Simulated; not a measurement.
**singlet [ZnNH2]+: levels of theory compared**

Aim: a comparison of 4 runs (HF/def2-SVPD, BHLYP/def2-SVPD, MP2/def2-SVPD, CCSD/def2-SVPD) of singlet [ZnNH2]+. 

Program for the calculation: unnamed code.

39 further runs of the same task are left out: 39 set aside as unsound or not needed. Runs told in other sessions of the task aren't counted.

## Step 1: Starting point

[ZnNH2]+: 4 atoms, total charge +1, spin state singlet. As SMILES of the parent species, `[NH2][Zn]`. The coordinates come from a PBE0-D4/def2-TZVP relaxation. That shape belongs to the parent species and isn't relaxed for this state.

Bond lengths: N1–Zn2 1.893 Å, N1–H3 1.017 Å, N1–H4 1.017 Å. Angles: Zn2–N1–H3 111.1°, Zn2–N1–H4 111.1°, H3–N1–H4 106.0°.

## Step 2: The energy at HF/def2-SVPD (run 1)

File in.yaml:

```yaml
basis:
  gaussian:
    orbitals: def2-SVPD
crystal:
  periodic: [false, false, false]
  atoms:
    - symbol: N
      position_ang: [-0.287500, 0.194300, 0.090800]
    - symbol: Zn
      position_ang: [1.472700, -0.164600, 0.686900]
    - symbol: H
      position_ang: [-0.844000, -0.656000, 0.057600]
    - symbol: H
      position_ang: [-0.285700, 0.565800, -0.855600]
total_charge: 1
hamiltonian:
  xc: hf
accuracy: high
output: {orbitals: {seedname: orbitals}}
```

Launch:

```sh
$ dft run in.yaml --threads 1 --pin off --max-ram 2610MiB --events-out events.jsonl --progress --plain --runs-dir runs
```

Standard output:

```text
Warning: RAYON_NUM_THREADS=1 ignored (pool sized by the plan → 1); use --threads N
Functional definition: HF
  name "HF"
  exchange = exact_x
  correlation = 0
1330 factors; integrals over basis functions are off by at most 4.1e-9 eV
mean field evaluation 1: about -49864.3172 eV, gradient 6.8e1 eV
mean field evaluation 2: about -49864.3772 eV, gradient 6.7e1 eV
mean field evaluation 4: about -49873.8782 eV, gradient 7.8e0 eV
mean field evaluation 8: about -49874.0493 eV, gradient 8.7e-1 eV
mean field evaluation 16: about -49874.0534 eV, gradient 2.2e-7 eV
mean field evaluation 32: about -49873.9983 eV, gradient 8.6e-1 eV
mean field -49874.05339768 eV, -1832.8376565172 hartree, gradient 2.4e-8 eV, S^2 0.000000; 0 other end points of the search recorded, 0 dependent functions left out
reference -49874.05339768 eV, -1832.8376565172 hartree; 19, 19 occupied and 51, 51 virtual orbitals, 1330 factors
Total energy: -49874.05339768 eV, -1832.8376565172 hartree
```

Run time: 1.3 s. Hardware: 1 thread of Arm Neoverse V2, shared host; peak memory 0.14 GiB.

## Step 3: A single-point energy at BHLYP/def2-SVPD (run 2)

File job.yaml:

```yaml
crystal:
  periodic: [false, false, false]
  atoms:
    - {symbol: "N", position_ang: [-0.287500, 0.194300, 0.090800]}
    - {symbol: Zn, position_ang: [1.472700, -0.164600, 0.686900]}
    - {symbol: H, position_ang: [-0.844000, -0.656000, 0.057600]}
    - {symbol: H, position_ang: [-0.285700, 0.565800, -0.855600]}
basis:
  gaussian: {orbitals: def2-SVPD}
hamiltonian: {xc: {name: BHLYP}}
total_charge: 1
output: {orbitals: {seedname: orbitals}}
accuracy: high
```

Launch:

```sh
$ dft run job.yaml --threads 1 --pin off --max-ram 2610MiB --events-out events.jsonl --progress --plain --runs-dir runs
```

Standard output:

```text
Warning: RAYON_NUM_THREADS=1 ignored (pool sized by the plan → 1); use --threads N
Functional definition: BHLYP
  name "BHLYP"
  parameter a = 0.5
  exchange = (1 - a)*b88_x + a*exact_x
  correlation = lyp_c
1330 factors; integrals over basis functions are off by at most 4.1e-9 eV
mean field evaluation 1: about -49905.5882 eV, gradient 9.1e1 eV
mean field evaluation 2: about -49856.5596 eV, gradient 1.4e2 eV
mean field evaluation 4: about -49923.5480 eV, gradient 4.3e0 eV
mean field evaluation 8: about -49923.6191 eV, gradient 8.0e-1 eV
mean field evaluation 16: about -49923.7623 eV, gradient 3.8e-3 eV
mean field -49923.76232438 eV, -1834.6644258793 hartree, gradient 9.4e-8 eV, S^2 0.000000; 0 other end points of the search recorded, 0 dependent functions left out
reference -49923.76234771 eV, -1834.6644267367 hartree; 19, 19 occupied and 51, 51 virtual orbitals, 1330 factors
Total energy: -49923.76234771 eV, -1834.6644267367 hartree
```

Wall time 5.1 s (1 thread of Arm Neoverse V2, shared host); peak memory 0.18 GiB.

Run 3 isn't shown in full; the table further down has it.

## Step 4: A single-point energy at CCSD/def2-SVPD (run 4)

Edit in.yaml of step 2 so:

```diff
@@ -1,4 +1 @@
-basis:
-  gaussian:
-    orbitals: def2-SVPD
 crystal:
@@ -14,6 +11,7 @@
       position_ang: [-0.285700, 0.565800, -0.855600]
+basis:
+  gaussian: {orbitals: def2-SVPD}
 total_charge: 1
-hamiltonian:
-  xc: hf
+correlation: {method: ccsd, frozen_orbitals: {H: 0, "N": 1, Zn: 5}}
 accuracy: high
-output: {orbitals: {seedname: orbitals}}
+scf: {omitted_lower_state_checks: [cluster_reference, increment]}
```

Launch:

```sh
$ dft run in.yaml --threads 1 --pin off --max-ram 2610MiB --events-out events.jsonl --progress --plain --runs-dir runs
```

Standard output:

```text
Warning: RAYON_NUM_THREADS=1 ignored (pool sized by the plan → 1); use --threads N
[... 12 lines left out ...]
6 core orbitals not correlated: weight in the atoms' cores, before any rotation towards them, 1.000 or more for the frozen orbitals, at most 0.000 for the correlated occupied ones
[... 28 lines left out ...]
Total energy: -49888.47127303 eV, -1833.3675036635 hartree
Checks for a lower state left out: cluster_reference, increment
```

Run time: 8.4 s. Hardware: 1 thread of Arm Neoverse V2, shared host; peak memory 0.29 GiB.

## Step 5: The series

```
run            level  frozen core orbitals   energy (Eh)  wall time
  1     HF/def2-SVPD                     –  -1832.837657      1.3 s
  2  BHLYP/def2-SVPD                     –  -1834.664427      5.1 s
  3    MP2/def2-SVPD                     6  -1833.384549      1.6 s
  4   CCSD/def2-SVPD                     6  -1833.367504      8.4 s
```

## Step 6: Summary of results

| quantity | value |
| --- | --- |
| run 4: total energy | -1833.36750 Eh |
| run 4: correlation energy (6 core orbitals frozen) | -529.8 mEh |
| run 4: T1 diagnostic | 0.021 |

What this shows: Below the HF energy at the same shape and in the same basis (def2-SVPD): MP2 -546.9 mEh; CCSD -529.8 mEh. In runs 3, 4 the log says that unrestricted orbitals would lower the reference, so the values rest on an unstable closed-shell determinant (other closed-shell runs at this shape may share the fault). All runs together took 16 s, the longest 8.4 s.
